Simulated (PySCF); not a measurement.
# CH₁₀B₂NP: core binding energies at several levels of theory, part 3 of 4

PySCF 2.14.0. Atoms count from 0.

## Step 7: X-ray photoelectron lines: HF, X2C

What the job is given:

```
{"job": {"kind": "xps", "xc": "HF"}, "charge": 0, "multiplicity": 1}
C      1.970722     0.169363    -0.382192
B      0.550777     0.493596     0.271990
N     -0.178496    -0.764321     0.968338
B     -1.664653    -0.623329     0.380392
P     -1.036246     0.720040    -0.934989
H      2.712143    -0.091117     0.394038
H      1.945861    -0.666540    -1.103454
H      2.368867     1.045996    -0.917559
H      0.505710     1.441702     1.040097
H      0.251436    -1.646135     0.691635
H     -0.146320    -0.726319     1.985376
H     -2.402793    -0.082678     1.180663
H     -2.091910    -1.652539    -0.104842
H     -0.946048     0.338040    -2.295063
H     -1.676720     1.975174    -1.020566
```

Method: delta-SCF UKS HF, pcX-2 on the ionised atom, pcseg-1 elsewhere, spin-free X2C.

Standard output:

```text
ground state, core basis on atom 0 (C), 155 functions
  cycle   1  E = -488.95615233  |g| = 3.88e-01
  cycle   2  E = -489.01761041  |g| = 1.17e-01
  cycle   3  E = -489.02276119  |g| = 5.46e-02
  cycle   4  E = -489.02359240  |g| = 8.51e-03
  cycle   5  E = -489.02363256  |g| = 2.51e-03
  cycle   6  E = -489.02363696  |g| = 8.22e-04
  cycle   7  E = -489.02363749  |g| = 2.21e-04
  E(ground) = -489.02363749 Eh
hole in C 1s of atom 0
  cycle   1  E = -477.83335496  |g| = 1.49e+00
  cycle   2  E = -478.20109945  |g| = 7.42e-01
  cycle   3  E = -478.38255580  |g| = 9.76e-02
  cycle   4  E = -478.38655821  |g| = 2.03e-02
  cycle   5  E = -478.38709203  |g| = 1.34e-02
  cycle   6  E = -478.38741564  |g| = 7.13e-03
  cycle   7  E = -478.38753412  |g| = 2.05e-03
  cycle   8  E = -478.38754326  |g| = 6.13e-04
  cycle   9  E = -478.38754382  |g| = 2.23e-04
  E(ion) = -478.38754382 Eh   <S^2> = 0.7842   hole on atom = 1.000   binding energy = 289.423 eV
ground state, core basis on atom 1 (B), 155 functions
  cycle   1  E = -489.02060107  |g| = 2.50e-02
  cycle   2  E = -489.02068492  |g| = 4.28e-03
  cycle   3  E = -489.02068969  |g| = 1.65e-03
  cycle   4  E = -489.02069054  |g| = 3.32e-04
  E(ground) = -489.02069054 Eh
hole in B 1s of atom 1
  cycle   1  E = -481.43815655  |g| = 1.17e+00
  cycle   2  E = -481.71980648  |g| = 5.75e-01
  cycle   3  E = -481.86194388  |g| = 1.05e-01
  cycle   4  E = -481.86798682  |g| = 2.00e-02
  cycle   5  E = -481.86859636  |g| = 1.35e-02
  cycle   6  E = -481.86899344  |g| = 9.46e-03
  cycle   7  E = -481.86935029  |g| = 4.35e-03
  cycle   8  E = -481.86944216  |g| = 1.72e-03
  cycle   9  E = -481.86945362  |g| = 9.34e-04
  cycle  10  E = -481.86945719  |g| = 3.97e-04
  E(ion) = -481.86945719 Eh   <S^2> = 0.8078   hole on atom = 1.000   binding energy = 194.595 eV
ground state, core basis on atom 2 (N), 155 functions
  cycle   1  E = -489.03743926  |g| = 2.94e-02
  cycle   2  E = -489.03751576  |g| = 4.49e-03
  cycle   3  E = -489.03751995  |g| = 2.40e-03
  cycle   4  E = -489.03752118  |g| = 3.31e-04
  E(ground) = -489.03752118 Eh
hole in N 1s of atom 2
  cycle   1  E = -473.43552273  |g| = 1.85e+00
  cycle   2  E = -473.84563686  |g| = 1.02e+00
  cycle   3  E = -474.12490386  |g| = 1.15e-01
  cycle   4  E = -474.12958107  |g| = 2.22e-02
  cycle   5  E = -474.13009611  |g| = 1.27e-02
  cycle   6  E = -474.13034705  |g| = 5.40e-03
  cycle   7  E = -474.13039880  |g| = 1.52e-03
  cycle   8  E = -474.13040253  |g| = 4.06e-04
  E(ion) = -474.13040253 Eh   <S^2> = 0.7774   hole on atom = 1.000   binding energy = 405.643 eV
ground state, core basis on atom 3 (B), 155 functions
  cycle   1  E = -489.01958275  |g| = 2.80e-02
  cycle   2  E = -489.01968360  |g| = 9.45e-03
  cycle   3  E = -489.01970086  |g| = 3.05e-03
  cycle   4  E = -489.01970312  |g| = 4.03e-04
  E(ground) = -489.01970312 Eh
hole in B 1s of atom 3
  cycle   1  E = -481.44196162  |g| = 1.16e+00
  cycle   2  E = -481.74116896  |g| = 5.37e-01
  cycle   3  E = -481.86497839  |g| = 9.55e-02
  cycle   4  E = -481.86996639  |g| = 1.97e-02
  cycle   5  E = -481.87052796  |g| = 1.37e-02
  cycle   6  E = -481.87094541  |g| = 9.34e-03
  cycle   7  E = -481.87129403  |g| = 3.80e-03
  cycle   8  E = -481.87135642  |g| = 1.52e-03
  cycle   9  E = -481.87136361  |g| = 8.76e-04
  cycle  10  E = -481.87136642  |g| = 4.00e-04
  E(ion) = -481.87136642 Eh   <S^2> = 0.8049   hole on atom = 1.000   binding energy = 194.516 eV
ground state, core basis on atom 4 (P), 166 functions
  cycle   1  E = -489.12225607  |g| = 8.37e-02
  cycle   2  E = -489.12243853  |g| = 6.77e-03
  cycle   3  E = -489.12244831  |g| = 1.69e-03
  cycle   4  E = -489.12244968  |g| = 6.87e-04
  cycle   5  E = -489.12245000  |g| = 2.20e-04
  E(ground) = -489.12245000 Eh
hole in P 1s of atom 4
  cycle   1  E = -408.95865674  |g| = 4.68e+00
  cycle   2  E = -409.94633494  |g| = 1.08e+00
  cycle   3  E = -410.07576858  |g| = 1.11e-01
  cycle   4  E = -410.07977026  |g| = 2.17e-02
  cycle   5  E = -410.08004259  |g| = 6.06e-03
  cycle   6  E = -410.08009290  |g| = 2.81e-03
  cycle   7  E = -410.08010793  |g| = 1.53e-03
  cycle   8  E = -410.08011425  |g| = 7.91e-04
  cycle   9  E = -410.08011605  |g| = 3.70e-04
  E(ion) = -410.08011605 Eh   <S^2> = 0.7548   hole on atom = 1.000   binding energy = 2150.851 eV
hole in P 2p of atom 4
  cycle   1  E = -483.73839403  |g| = 1.35e+00
  cycle   2  E = -484.06423938  |g| = 4.80e-01
  cycle   3  E = -484.11442476  |g| = 3.39e-02
  cycle   4  E = -484.11530760  |g| = 1.36e-02
  cycle   5  E = -484.11552170  |g| = 6.98e-03
  cycle   6  E = -484.11562239  |g| = 3.52e-03
  cycle   7  E = -484.11565328  |g| = 1.73e-03
  cycle   8  E = -484.11566208  |g| = 6.92e-04
  cycle   9  E = -484.11566318  |g| = 2.73e-04
  E(ion) = -484.11566318 Eh   <S^2> = 0.7628   hole on atom = 1.002   binding energy = 136.242 eV
  2p3/2 = 135.948 eV   2p1/2 = 136.799 eV
```

Run time: 23 s. Hardware: 1 thread of Intel Xeon 6975P-C, shared host; peak memory 0.67 GiB.

The holes in one table. −ε is the ground-state orbital energy:

| hole | stands for | environment | ΔSCF (eV; 2p as the shell's mean) | −ε (eV) | ⟨S²⟩ |
| --- | --- | --- | --- | --- | --- |
| C1s on C0 | C0 | methyl carbon bonded to B | 289.42 | 304.5 | 0.784 |
| B1s on B1 | B1 | boron bonded to C, N, P, H, in a 4-membered ring | 194.59 | 206.3 | 0.808 |
| N1s on N2 | N2 | donor nitrogen of a Lewis adduct | 405.64 | 424.5 | 0.777 |
| B1s on B3 | B3 | boron bonded to N, P, 2 H, in a 4-membered ring | 194.52 | 206.2 | 0.805 |
| P1s on P4 | P4 | phosphorus bonded to 2 B, 2 H, in a 4-membered ring | 2150.85 | 2181.4 | 0.755 |
| P2p on P4 | P4 | phosphorus bonded to 2 B, 2 H, in a 4-membered ring | 136.23 | 146.5 | 0.763 |

With the spin-orbit splitting: P4 2p3/2 135.95, 2p1/2 136.80 eV. The table gives each 2p level as the mean over the whole 2p shell (two parts 2p3/2, one part 2p1/2), which differs a little from the single hole in the log.

## Step 8: Core holes by ΔSCF: SCAN, X2C

Same as in step 7 but for these lines:

```diff
@@ -1,2 +1,2 @@
-{"job": {"kind": "xps", "xc": "HF"}, "charge": 0, "multiplicity": 1}
+{"job": {"kind": "xps", "basis": "pcX-1"}, "charge": 0, "multiplicity": 1}
 C      1.970722     0.169363    -0.382192
```

Method: delta-SCF UKS SCAN, pcX-1 on the ionised atom, pcseg-1 elsewhere, spin-free X2C.

Standard output:

```text
ground state, core basis on atom 0 (C), 134 functions
  cycle   1  E = -490.57193282  |g| = 5.26e-01
  cycle   2  E = -490.49181505  |g| = 7.47e-01
  cycle   3  E = -490.65613794  |g| = 7.62e-02
  cycle   4  E = -490.65770630  |g| = 3.34e-02
  cycle   5  E = -490.65796328  |g| = 9.04e-03
  cycle   6  E = -490.65798076  |g| = 3.00e-03
  cycle   7  E = -490.65798525  |g| = 7.70e-04
  cycle   8  E = -490.65798381  |g| = 1.53e-04
  E(ground) = -490.68686845 Eh
hole in C 1s of atom 0
  cycle   1  E = -479.45528532  |g| = 1.50e+00
  cycle   2  E = -478.95877753  |g| = 1.67e+00
  cycle   3  E = -479.97678525  |g| = 3.07e-01
  cycle   4  E = -480.01137429  |g| = 8.23e-02
  cycle   5  E = -480.01444872  |g| = 3.64e-02
  cycle   6  E = -480.01509244  |g| = 7.83e-03
  cycle   7  E = -480.01511793  |g| = 3.72e-03
  cycle   8  E = -480.01512761  |g| = 1.17e-03
  cycle   9  E = -480.01512899  |g| = 6.76e-04
  cycle  10  E = -480.01512947  |g| = 2.24e-04
  E(ion) = -480.04327251 Eh   <S^2> = 0.7663   hole on atom = 1.000   binding energy = 289.627 eV
ground state, core basis on atom 1 (B), 134 functions
  cycle   1  E = -490.65583011  |g| = 3.66e-02
  cycle   2  E = -490.65554768  |g| = 4.40e-02
  cycle   3  E = -490.65610167  |g| = 5.05e-03
  cycle   4  E = -490.65610925  |g| = 2.10e-03
  cycle   5  E = -490.65610861  |g| = 3.77e-04
  E(ground) = -490.68664889 Eh
hole in B 1s of atom 1
  cycle   1  E = -483.07041908  |g| = 1.18e+00
  cycle   2  E = -482.23483590  |g| = 1.64e+00
  cycle   3  E = -483.44584956  |g| = 2.93e-01
  cycle   4  E = -483.49034349  |g| = 1.07e-01
  cycle   5  E = -483.49580696  |g| = 3.89e-02
  cycle   6  E = -483.49648155  |g| = 1.14e-02
  cycle   7  E = -483.49654819  |g| = 7.11e-03
  cycle   8  E = -483.49659025  |g| = 2.43e-03
  cycle   9  E = -483.49659783  |g| = 1.23e-03
  cycle  10  E = -483.49660055  |g| = 4.43e-04
  E(ion) = -483.52917211 Eh   <S^2> = 0.7810   hole on atom = 1.000   binding energy = 194.765 eV
ground state, core basis on atom 2 (N), 134 functions
  cycle   1  E = -490.65899503  |g| = 3.72e-02
  cycle   2  E = -490.65861592  |g| = 5.50e-02
  cycle   3  E = -490.65921600  |g| = 4.09e-03
  cycle   4  E = -490.65921706  |g| = 2.74e-03
  cycle   5  E = -490.65922075  |g| = 1.97e-04
  E(ground) = -490.68586839 Eh
hole in N 1s of atom 2
  cycle   1  E = -475.03862565  |g| = 1.86e+00
  cycle   2  E = -474.31736963  |g| = 2.08e+00
  cycle   3  E = -475.66446348  |g| = 4.18e-01
  cycle   4  E = -475.71840611  |g| = 1.55e-01
  cycle   5  E = -475.73278872  |g| = 4.35e-02
  cycle   6  E = -475.73397209  |g| = 8.27e-03
  cycle   7  E = -475.73400818  |g| = 3.90e-03
  cycle   8  E = -475.73401696  |g| = 1.08e-03
  cycle   9  E = -475.73401815  |g| = 4.84e-04
  E(ion) = -475.76082915 Eh   <S^2> = 0.7650   hole on atom = 1.000   binding energy = 406.131 eV
ground state, core basis on atom 3 (B), 134 functions
  cycle   1  E = -490.65608222  |g| = 3.95e-02
  cycle   2  E = -490.65562728  |g| = 5.55e-02
  cycle   3  E = -490.65635419  |g| = 6.18e-03
  cycle   4  E = -490.65636222  |g| = 2.01e-03
  cycle   5  E = -490.65636319  |g| = 3.69e-04
  E(ground) = -490.68689777 Eh
hole in B 1s of atom 3
  cycle   1  E = -483.07792491  |g| = 1.17e+00
  cycle   2  E = -482.28714483  |g| = 1.59e+00
  cycle   3  E = -483.45216622  |g| = 2.88e-01
  cycle   4  E = -483.49506778  |g| = 1.10e-01
  cycle   5  E = -483.50119819  |g| = 3.27e-02
  cycle   6  E = -483.50165546  |g| = 1.19e-02
  cycle   7  E = -483.50171842  |g| = 7.40e-03
  cycle   8  E = -483.50175575  |g| = 2.20e-03
  cycle   9  E = -483.50176102  |g| = 1.07e-03
  cycle  10  E = -483.50176349  |g| = 5.41e-04
  cycle  11  E = -483.50176266  |g| = 1.78e-04
  E(ion) = -483.53365687 Eh   <S^2> = 0.7777   hole on atom = 1.000   binding energy = 194.650 eV
ground state, core basis on atom 4 (P), 146 functions
  cycle   1  E = -490.77359562  |g| = 2.12e-01
  cycle   2  E = -490.77358762  |g| = 3.20e-02
  cycle   3  E = -490.77349525  |g| = 3.90e-02
  cycle   4  E = -490.77391430  |g| = 3.42e-03
  cycle   5  E = -490.77391513  |g| = 2.51e-03
  cycle   6  E = -490.77391899  |g| = 1.59e-04
  E(ground) = -490.77218088 Eh
hole in P 1s of atom 4
  cycle   1  E = -410.61022333  |g| = 4.72e+00
  cycle   2  E = -410.71935147  |g| = 2.17e+00
  cycle   3  E = -411.29250242  |g| = 8.80e-01
  cycle   4  E = -411.72563767  |g| = 2.43e-01
  cycle   5  E = -411.75717201  |g| = 7.95e-02
  cycle   6  E = -411.76006345  |g| = 2.92e-02
  cycle   7  E = -411.76045704  |g| = 7.16e-03
  cycle   8  E = -411.76047648  |g| = 3.49e-03
  cycle   9  E = -411.76048108  |g| = 6.37e-04
  cycle  10  E = -411.76048191  |g| = 1.79e-04
  E(ion) = -411.76076356 Eh   <S^2> = 0.7519   hole on atom = 1.000   binding energy = 2150.010 eV
hole in P 2p of atom 4
  cycle   1  E = -485.34304010  |g| = 1.38e+00
  cycle   2  E = -485.14727572  |g| = 1.24e+00
  cycle   3  E = -485.68253299  |g| = 2.76e-01
  cycle   4  E = -485.72991311  |g| = 8.74e-02
  cycle   5  E = -485.73329062  |g| = 4.39e-02
  cycle   6  E = -485.73426322  |g| = 9.75e-03
  cycle   7  E = -485.73429874  |g| = 5.36e-03
  cycle   8  E = -485.73431518  |g| = 1.18e-03
  cycle   9  E = -485.73431608  |g| = 6.40e-04
  cycle  10  E = -485.73431662  |g| = 2.16e-04
  E(ion) = -485.74420341 Eh   <S^2> = 0.7539   hole on atom = 1.002   binding energy = 136.818 eV
  2p3/2 = 136.595 eV   2p1/2 = 137.482 eV
```

It took 28 s on 1 thread of Intel Xeon 6975P-C, shared host; peak memory 0.48 GiB.

Binding energies by hole, beside the orbital energy of the ground state; the difference holds orbital relaxation and, for a density functional, its self-interaction error:

| hole | stands for | environment | ΔSCF (eV; 2p as the shell's mean) | −ε (eV) | ⟨S²⟩ |
| --- | --- | --- | --- | --- | --- |
| C1s on C0 | C0 | methyl carbon bonded to B | 289.63 | 272.5 | 0.766 |
| B1s on B1 | B1 | boron bonded to C, N, P, H, in a 4-membered ring | 194.76 | 179.5 | 0.781 |
| N1s on N2 | N2 | donor nitrogen of a Lewis adduct | 406.13 | 386.9 | 0.765 |
| B1s on B3 | B3 | boron bonded to N, P, 2 H, in a 4-membered ring | 194.65 | 179.3 | 0.778 |
| P1s on P4 | P4 | phosphorus bonded to 2 B, 2 H, in a 4-membered ring | 2150.01 | 2092.9 | 0.752 |
| P2p on P4 | P4 | phosphorus bonded to 2 B, 2 H, in a 4-membered ring | 136.89 | 126.0 | 0.754 |

With the spin-orbit splitting: P4 2p3/2 136.59, 2p1/2 137.48 eV. The table gives each 2p level as the mean over the whole 2p shell (two parts 2p3/2, one part 2p1/2), which differs a little from the single hole in the log.

[end of part 3 of 4]
